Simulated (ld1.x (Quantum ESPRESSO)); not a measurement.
# Pseudopotential generation for aluminium: PAW, LDA (PW92)

Task: generate the file, and judge it by its errors in other configurations, its logarithmic derivatives, its ghosts and its cutoff.

Program: ld1.x (Quantum ESPRESSO) 7.5. Reference atom: LDA (PW92), scalar-relativistic, spherical and spin-unpolarised. All values are calculated.

### 1 Settings

The settings as typed:

* element: aluminium (Al, Z = 13)
* type: PAW
* frozen core: [He]
* valence charge: 11
* reference configuration: 2s2 2p6 3s1.75 3p1.25
* partial waves: 2s (bound): rcut 1.05, rcutus 1.40 bohr; 3s (bound): rcut 1.05, rcutus 1.40 bohr; 2p (bound): rcut 0.95, rcutus 1.00 bohr; 3p (bound): rcut 0.95, rcutus 1.00 bohr
* local potential: all-electron potential smoothed inside 0.80 bohr (lloc = -1)
* core correction: Bessel-smoothed model core inside 0.75 bohr
* augmentation charge: BESSEL, radius 0.85 bohr

An earlier all-electron run gives the scale for the radii.

All-electron outer shells of the reference configuration (LDA (PW92), scalar-relativistic, ld1.x):

```json
{"shell": "1s", "level (eV)": "-1504.77", "outermost node (bohr)": "–", "outermost maximum (bohr)": "0.08"}
{"shell": "2s", "level (eV)": "-107.97", "outermost node (bohr)": "0.17", "outermost maximum (bohr)": "0.50"}
{"shell": "2p", "level (eV)": "-70.18", "outermost node (bohr)": "–", "outermost maximum (bohr)": "0.43"}
{"shell": "3s", "level (eV)": "-8.05", "outermost node (bohr)": "0.80", "outermost maximum (bohr)": "2.06"}
{"shell": "3p", "level (eV)": "-2.95", "outermost node (bohr)": "0.82", "outermost maximum (bohr)": "2.61"}
```

### 2 The generation run

Input file Al.in:

```
 &input
   title='Al', zed=13., rel=1, dft='PW', iswitch=3,
   config='[Ne] 3s1.75 3p1.25',
   nld=2, rlderiv=1.55, eminld=-10.0, emaxld=5.0, deld=0.04
 /
 &inputp
   pseudotype=3, lpaw=.true., tm=.true., lloc=-1, rcloc=0.80,
   nlcc=.true., new_core_ps=.true., rcore=0.75,
   which_augfun='BESSEL', rmatch_augfun=0.85,
   file_pseudopw='Al.UPF', file_wfcaegen='ae.wfc', file_wfcncgen='nc.wfc', file_beta='beta', file_chi='chi', file_wfcusgen='us.wfc'
 /
4
2S  1  0   2.00   0.00  1.05  1.40  0.0
3S  2  0   1.75   0.00  1.05  1.40  0.0
2P  2  1   6.00   0.00  0.95  1.00  0.0
3P  3  1   1.25   0.00  0.95  1.00  0.0
 &test
   configts(1)='2s2 2p6 3s1.75 3p1.25'
 /
```

The run is started by

```sh
ld1.x < Al.in > Al.out
```

The output, Al.out (without the banner and most projector matrices):

```text
     Program LD1 v.7.5
     --------------------------- All-electron run ----------------------------

     Al
     scalar relativistic calculation

     atomic number is 13.00
     dft =PW   lsd =0 sic =0 latt =0  beta=0.20 tr2=1.0E-14
     Exchange-correlation= PW
                           (   1   4   0   0   0   0   0)
     mesh =1135 r(mesh) = 100.48924 a.u. xmin = -7.00 dx = 0.01250
     1 Ry =  13.60569312 eV, c = 137.03599908

     n l     nl                  e(Ry)          e(Ha)          e(eV)
     1 0     1S 1( 2.00)      -110.5988       -55.2994     -1504.7730
     2 0     2S 1( 2.00)        -7.9359        -3.9679      -107.9729
     2 1     2P 1( 6.00)        -5.1585        -2.5792       -70.1846
     3 0     3S 1( 1.75)        -0.5919        -0.2959        -8.0526
     3 1     3P 1( 1.25)        -0.2168        -0.1084        -2.9501

     final scf error:  4.3E-15 reached in  20 iterations

     Etot =    -483.438614 Ry,    -241.719307 Ha,   -6577.517432 eV

     Ekin =     483.791591 Ry,     241.895796 Ha,    6582.319925 eV
     Encl =   -1157.624966 Ry,    -578.812483 Ha,  -15750.290037 eV
     Eh   =     225.321162 Ry,     112.660581 Ha,    3065.650587 eV
     Exc  =     -34.926402 Ry,     -17.463201 Ha,    -475.197907 eV

     normalization and overlap integrals

     s(1S/1S) =  1.000000  <r> =   0.1206  <r2> =    0.0196  r(max) =   0.0789
     s(2S/2S) =  1.000000  <r> =   0.6290  <r2> =    0.4749  r(max) =   0.4954
     s(2P/2P) =  1.000000  <r> =   0.6045  <r2> =    0.4653  r(max) =   0.4264
     s(3S/3S) =  1.000000  <r> =   2.5192  <r2> =    7.4270  r(max) =   2.0597
     s(3P/3P) =  1.000000  <r> =   3.3960  <r2> =   13.8828  r(max) =   2.6118

     ------------------------ End of All-electron run ------------------------

     --------------------- Generating PAW atomic setup --------------------

      Generating local potential from pseudized AE potential:
      Matching radius rcloc =   0.8000

      Local pseudo, rcloc= 0.807 Estimated cut-off energy=    36.67 Ry

      Computing core charge for nlcc:

       r > 0.76 : true rho core
      Core charge pseudized with two Bessel functions
      Integrated core pseudo-charge :   0.00
      Wfc-us  2S rcutus= 1.398  Estimated cut-off energy=    28.50 Ry
      Wfc-us  3S rcutus= 1.398  Estimated cut-off energy=    60.16 Ry
      Wfc-us  2P rcutus= 1.010  Estimated cut-off energy=    80.17 Ry
      Wfc-us  3P rcutus= 1.010  Estimated cut-off energy=   151.36 Ry

     Required augmentation: BESSEL   radius:    0.850000
     Suggested rho cutoff for augmentation:  73.91 Ry

     Estimated PAW energy = -176.441546 Ryd

     The PAW screened D coefficients
    -2.88949     3.24526     0.00000     0.00000
     3.24526     2.44399     0.00000     0.00000
     0.00000     0.00000    -4.64136    -0.68236
     0.00000     0.00000    -0.68236    -0.38302

     The PAW descreened D coefficients (US)
     5.68485    -1.42007     0.00000     0.00000
    -1.42007    -3.33317     0.00000     0.00000
     0.00000     0.00000     2.35312    -0.42726
     0.00000     0.00000    -0.42726    -0.61001

     ------------------- End of pseudopotential generation -------------------

     [... the all-electron block is printed once more ...]


     Computing logarithmic derivative in   1.55476
     Computing logarithmic derivative in   1.55476
     Computing the partial wave expansion
     R is outside the sphere for l=    0 j= 0.00
     R is outside the sphere for l=    0 j= 0.00
     R is outside the sphere for l=    1 j= 0.00
     R is outside the sphere for l=    1 j= 0.00

     ---------------------- Testing the pseudopotential ----------------------

     Al
     scalar relativistic calculation

     atomic number is 13.00   valence charge is 11.00
     dft = SLA  PW   NOGX NOGC   lsd =0 sic =0 latt =0  beta=0.20 tr2=1.0E-14
     mesh =1135 r(mesh) = 100.48924 xmin = -7.00 dx = 0.01250

     n l     nl             e AE (Ry)        e PS (Ry)    De AE-PS (Ry)
     1 0     2S   1( 2.00)       -7.93586       -7.93578       -0.00008
     2 1     2P   1( 6.00)       -5.15847       -5.15840       -0.00008
     2 0     3S   1( 1.75)       -0.59186       -0.59185       -0.00000
     3 1     3P   1( 1.25)       -0.21683       -0.21682       -0.00001

     eps = 4.2E-17  iter =  6

     Etot =    -483.438614 Ry,    -241.719307 Ha,   -6577.517432 eV
     Etotps =  -176.441557 Ry,     -88.220779 Ha,   -2400.609679 eV

     Ekin =     167.448831 Ry,      83.724415 Ha,    2278.257407 eV
     Encl =    -428.938312 Ry,    -214.469156 Ha,   -5836.003042 eV
     Ehrt =     119.974446 Ry,      59.987223 Ha,    1632.335489 eV
     Ecxc =     -34.926521 Ry,     -17.463261 Ha,    -475.199533 eV
     (Ecc =      -0.000483 Ry,      -0.000241 Ha,      -0.006567 eV)

     ---------------------- End of pseudopotential test ----------------------
```

It took 5.4 s on 1 thread, shared host. This counts the later configuration tests of the new file too.

Partial waves on a coarse radial grid (AE all-electron, PS pseudo):

| r (bohr) | 3p AE | 3p PS | 2p AE | 2p PS |
| --- | --- | --- | --- | --- |
| 0.070 | -0.0447 | -0.0196 | 0.2177 | 0.0323 |
| 0.140 | -0.1173 | -0.0731 | 0.5769 | 0.1247 |
| 0.210 | -0.1761 | -0.1458 | 0.8818 | 0.2638 |
| 0.280 | -0.2107 | -0.2186 | 1.0864 | 0.4300 |
| 0.350 | -0.2218 | -0.2728 | 1.1962 | 0.6008 |
| 0.420 | -0.2138 | -0.2960 | 1.2315 | 0.7545 |
| 0.490 | -0.1914 | -0.2841 | 1.2140 | 0.8733 |
| 0.560 | -0.1589 | -0.2422 | 1.1618 | 0.9465 |
| 0.630 | -0.1197 | -0.1808 | 1.0886 | 0.9709 |
| 0.700 | -0.0763 | -0.1124 | 1.0043 | 0.9513 |
| 0.770 | -0.0307 | -0.0468 | 0.9155 | 0.8978 |
| 0.840 | 0.0156 | 0.0109 | 0.8268 | 0.8235 |
| 0.910 | 0.0617 | 0.0611 | 0.7412 | 0.7412 |
| 0.980 | 0.1067 | 0.1067 | 0.6604 | 0.6605 |
| 1.050 | 0.1501 | 0.1501 | 0.5855 | 0.5855 |
| 1.120 | 0.1915 | 0.1915 | 0.5170 | 0.5170 |
| 1.190 | 0.2307 | 0.2307 | 0.4548 | 0.4548 |
| 1.260 | 0.2674 | 0.2674 | 0.3990 | 0.3990 |
| 1.330 | 0.3018 | 0.3018 | 0.3491 | 0.3491 |
| 1.400 | 0.3336 | 0.3336 | 0.3049 | 0.3049 |
| 1.470 | 0.3630 | 0.3630 | 0.2657 | 0.2657 |
| 1.540 | 0.3899 | 0.3899 | 0.2312 | 0.2312 |
| 1.610 | 0.4145 | 0.4145 | 0.2009 | 0.2009 |
| 1.680 | 0.4368 | 0.4368 | 0.1744 | 0.1744 |
| 1.750 | 0.4569 | 0.4569 | 0.1512 | 0.1512 |
| 1.820 | 0.4748 | 0.4748 | 0.1309 | 0.1309 |

### 3 Testing the new file in other configurations

Input file Al.test.in:

```
 &input
   title='Al', zed=13., rel=1, dft='PW', iswitch=2,
   config='[Ne] 3s1.75 3p1.25'
 /
 &test
   file_pseudo='Al.UPF', nconf=10,
   configts(1)='2s2 2p6 3s1.75 3p1.25',
   configts(2)='2s2 2p6 3s2 3p1',
   configts(3)='2s2 2p6 3s2 3p0',
   configts(4)='2s2 2p6 3s1 3p0',
   configts(5)='2s2 2p6 3s2 3p1.3',
   configts(6)='2s2 2p6 3s2 3p0.5',
   configts(7)='2s2 2p6 3s0 3p3',
   configts(8)='2s1 2p6 3s2 3p1',
   configts(9)='2s2 2p6 3s1.75 3p1.25', lsdts(9)=1,
   configts(10)='2s2 2p6 3s2 3p1', lsdts(10)=1
 /
```

The run is started by

```sh
ld1.x < Al.test.in > Al.test.out
```

Al.test.out, the pseudopotential blocks:

```text
     ---------------------- Testing the pseudopotential ----------------------

     Al
     scalar relativistic calculation

     atomic number is 13.00   valence charge is 11.00
     dft =SLA  PW   NOGX NOGC   lsd =0 sic =0 latt =0  beta=0.20 tr2=1.0E-14
     mesh =1135 r(mesh) = 100.48924 xmin = -7.00 dx = 0.01250

     n l     nl             e AE (Ry)        e PS (Ry)    De AE-PS (Ry)
     1 0     2S   1( 2.00)       -7.93586       -7.93578       -0.00008
     2 1     2P   1( 6.00)       -5.15847       -5.15840       -0.00008
     2 0     3S   1( 1.75)       -0.59186       -0.59185       -0.00000
     3 1     3P   1( 1.25)       -0.21683       -0.21682       -0.00001

     eps = 4.2E-17  iter =  6

     Etot =    -483.438614 Ry,    -241.719307 Ha,   -6577.517432 eV
     Etotps =  -176.441557 Ry,     -88.220779 Ha,   -2400.609679 eV

     Ekin =     167.448831 Ry,      83.724415 Ha,    2278.257407 eV
     Encl =    -428.938312 Ry,    -214.469156 Ha,   -5836.003042 eV
     Ehrt =     119.974446 Ry,      59.987223 Ha,    1632.335489 eV
     Ecxc =     -34.926521 Ry,     -17.463261 Ha,    -475.199533 eV
     (Ecc =      -0.000483 Ry,      -0.000241 Ha,      -0.006567 eV)

     ---------------------- End of pseudopotential test ----------------------

     ---------------------- Testing the pseudopotential ----------------------

     Al
     [...]
     n l     nl             e AE (Ry)        e PS (Ry)    De AE-PS (Ry)
     1 0     2S   1( 2.00)       -7.90171       -7.90173        0.00002
     2 1     2P   1( 6.00)       -5.12458       -5.12458        0.00000
     2 0     3S   1( 2.00)       -0.57550       -0.57551        0.00001
     3 1     3P   1( 1.00)       -0.20462       -0.20461       -0.00001

     eps = 1.8E-15  iter = 11

     Etot =    -483.531856 Ry,    -241.765928 Ha,   -6578.786052 eV
     Etotps =  -176.534803 Ry,     -88.267402 Ha,   -2401.878358 eV
     dEtot_ae =      -0.093242 Ry
     dEtot_ps =      -0.093246 Ry,   Delta E=       0.000004 Ry

     [...]
     ---------------------- End of pseudopotential test ----------------------

     ---------------------- Testing the pseudopotential ----------------------

     Al
     [...]
     n l     nl             e AE (Ry)        e PS (Ry)    De AE-PS (Ry)
     1 0     2S   1( 2.00)       -8.51653       -8.51561       -0.00092
     2 1     2P   1( 6.00)       -5.74020       -5.73922       -0.00098
     2 0     3S   1( 2.00)       -1.09635       -1.09628       -0.00007
     3 1     3P   1( 0.00)       -0.67256       -0.67249       -0.00007

     eps = 5.4E-15  iter =  8

     Etot =    -483.102560 Ry,    -241.551280 Ha,   -6572.945183 eV
     Etotps =  -176.105518 Ry,     -88.052759 Ha,   -2396.037636 eV
     dEtot_ae =       0.336054 Ry
     dEtot_ps =       0.336039 Ry,   Delta E=       0.000015 Ry

     [...]
     ---------------------- End of pseudopotential test ----------------------

     ---------------------- Testing the pseudopotential ----------------------

     Al
     [...]
     n l     nl             e AE (Ry)        e PS (Ry)    De AE-PS (Ry)
     1 0     2S   1( 2.00)       -9.41923       -9.41653       -0.00270
     2 1     2P   1( 6.00)       -6.64276       -6.63982       -0.00293
     2 0     3S   1( 1.00)       -1.75876       -1.75855       -0.00021
     3 1     3P   1( 0.00)       -1.27790       -1.27762       -0.00028

     eps = 7.4E-15  iter =  9

     Etot =    -481.678860 Ry,    -240.839430 Ha,   -6553.574752 eV
     Etotps =  -174.681939 Ry,     -87.340969 Ha,   -2376.668852 eV
     dEtot_ae =       1.759755 Ry
     dEtot_ps =       1.759618 Ry,   Delta E=       0.000136 Ry

     [...]
     ---------------------- End of pseudopotential test ----------------------

     ---------------------- Testing the pseudopotential ----------------------

     Al
     [...]
     n l     nl             e AE (Ry)        e PS (Ry)    De AE-PS (Ry)
     1 0     2S   1( 2.00)       -7.76041       -7.76052        0.00011
     2 1     2P   1( 6.00)       -4.98317       -4.98327        0.00010
     2 0     3S   1( 2.00)       -0.44671       -0.44672        0.00001
     3 1     3P   1( 1.30)       -0.09031       -0.09030       -0.00000

     eps = 3.6E-16  iter = 12

     Etot =    -483.575696 Ry,    -241.787848 Ha,   -6579.382521 eV
     Etotps =  -176.578643 Ry,     -88.289321 Ha,   -2402.474828 eV
     dEtot_ae =      -0.137081 Ry
     dEtot_ps =      -0.137086 Ry,   Delta E=       0.000004 Ry

     [...]
     ---------------------- End of pseudopotential test ----------------------

     ---------------------- Testing the pseudopotential ----------------------

     Al
     [...]
     n l     nl             e AE (Ry)        e PS (Ry)    De AE-PS (Ry)
     1 0     2S   1( 2.00)       -8.18445       -8.18414       -0.00031
     2 1     2P   1( 6.00)       -5.40763       -5.40729       -0.00034
     2 0     3S   1( 2.00)       -0.82150       -0.82148       -0.00002
     3 1     3P   1( 0.50)       -0.42470       -0.42468       -0.00002

     eps = 1.1E-15  iter =  7

     Etot =    -483.375872 Ry,    -241.687936 Ha,   -6576.663771 eV
     Etotps =  -176.378818 Ry,     -88.189409 Ha,   -2399.756067 eV
     dEtot_ae =       0.062743 Ry
     dEtot_ps =       0.062739 Ry,   Delta E=       0.000004 Ry

     [...]
     ---------------------- End of pseudopotential test ----------------------

     ---------------------- Testing the pseudopotential ----------------------

     Al
     [...]
     n l     nl             e AE (Ry)        e PS (Ry)    De AE-PS (Ry)
     1 0     2S   1( 2.00)       -8.15227       -8.15216       -0.00011
     2 1     2P   1( 6.00)       -5.37279       -5.37270       -0.00009
     2 0     3S   1( 0.00)       -0.68922       -0.68923        0.00001
     3 1     3P   1( 3.00)       -0.28959       -0.28958       -0.00001

     eps = 1.9E-15  iter = 10

     Etot =    -482.759762 Ry,    -241.379881 Ha,   -6568.281174 eV
     Etotps =  -175.762687 Ry,     -87.881344 Ha,   -2391.373186 eV
     dEtot_ae =       0.678853 Ry
     dEtot_ps =       0.678870 Ry,   Delta E=      -0.000017 Ry

     [...]
     ---------------------- End of pseudopotential test ----------------------
```

3 tests gave no usable energy difference (2s1 2p6 3s2 3p1); the test run stopped with "negative rho".

Excitation and ionisation energies from 2s2 2p6 3s1.75 3p1.25, with the error of the potential. The frozen-core shift comes from a second all-electron run, not shown, with the core orbitals held at their reference shape; it is that run's ΔE less the relaxed one.

```tsv
valence configuration	charge	ΔE all-electron (eV)	error AE − PS (meV)	frozen-core shift (meV)
2s2 2p6 3s2 3p1	0	-1.269	+0.1	0.0
2s2 2p6 3s2 3p0	+1	4.572	+0.2	0.0
2s2 2p6 3s1 3p0	+2	23.943	+1.9	0.0
2s2 2p6 3s2 3p1.3	-0.3	-1.865	+0.1	0.0
2s2 2p6 3s2 3p0.5	+0.5	0.854	+0.1	0.0
2s2 2p6 3s0 3p3	0	9.236	-0.2	0.0
```

### 4 Logarithmic derivatives

Taken from the files of the generation run. The phase is arctan(r·u′/u) with u = r·R, unwrapped, with energies in Ry. A pole is an energy at which the radial function vanishes at the test radius. The pseudo phase is shifted by a multiple of π to meet the all-electron one at the reference energy. Levels narrower than the energy grid can be missing from the poles. Left out: s, where the overlap operator is not positive , so their phases aren't trusted. The last column is the largest difference on the grid between −1 and +1 Ry.

| channel | radius (bohr) | reference (Ry) | poles AE | poles PS | window around the reference with phases within 0.05 rad (Ry) | largest difference near zero (rad) |
| --- | --- | --- | --- | --- | --- | --- |
| p | 1.55 | -0.22 | -4.94 | -4.94 | the whole range | 0.000 |

Phases (rad) along the scan:

| E (Ry) | p AE | p PS |
| --- | --- | --- |
| -10.00 | 1.346 | 1.346 |
| -9.52 | 1.339 | 1.339 |
| -9.04 | 1.330 | 1.330 |
| -8.56 | 1.320 | 1.319 |
| -8.08 | 1.307 | 1.307 |
| -7.60 | 1.292 | 1.292 |
| -7.12 | 1.271 | 1.271 |
| -6.64 | 1.240 | 1.240 |
| -6.16 | 1.182 | 1.182 |
| -5.68 | 0.997 | 0.997 |
| -5.20 | -1.123 | -1.123 |
| -4.72 | -1.675 | -1.675 |
| -4.24 | -1.770 | -1.770 |
| -3.76 | -1.818 | -1.818 |
| -3.28 | -1.854 | -1.854 |
| -2.80 | -1.888 | -1.888 |
| -2.32 | -1.922 | -1.922 |
| -1.84 | -1.961 | -1.961 |
| -1.36 | -2.007 | -2.007 |
| -0.88 | -2.065 | -2.065 |
| -0.40 | -2.139 | -2.139 |
| 0.08 | -2.241 | -2.241 |
| 0.56 | -2.387 | -2.387 |
| 1.04 | -2.603 | -2.603 |
| 1.52 | -2.919 | -2.920 |
| 2.00 | -3.319 | -3.320 |
| 2.48 | -3.703 | -3.705 |
| 2.96 | -3.990 | -3.992 |
| 3.44 | -4.184 | -4.186 |
| 3.92 | -4.316 | -4.318 |
| 4.40 | -4.409 | -4.411 |
| 4.88 | -4.477 | -4.480 |

### 5 Cutoff and ghost test in a Bessel basis

A separate test, outside the generator: the pseudo-atom's Hamiltonian at the reference potential is diagonalised in spherical Bessel functions j_l(qr) that vanish at 20 bohr, with q² up to the cutoff.

No cutoffs are read. The overlap operator is not positive in s (lowest eigenvalue -0.349), so the test is not defined there. The ghost test is not conclusive.

### 6 Outcome

| quantity | value |
| --- | --- |
| cutoffs | not determined |
| bound ghosts | not determined |
| largest test error (AE − PS) | +1.9 meV, for 2s2 2p6 3s1 3p0 (3 tests unsolved) |
| largest phase difference near zero energy, channels read | 0.000 rad |
| lowest eigenvalue of the overlap (Bessel basis) | -0.349 (s) |

What this shows: The overlap operator is not positive definite in s, so a plane-wave run would break down once the basis is large enough. The worst unpolarised test, 2s2 2p6 3s1 3p0, is off by 1.9 meV on 23.9 eV; by total energies transferability rates as very good where solved. The test run broke off, so later configurations gave nothing; the verdict rests on few tests. No cutoffs are read. Ghosts could not be judged. Near zero energy the phases of the channels with partial waves that could be evaluated agree within 0.001 rad.
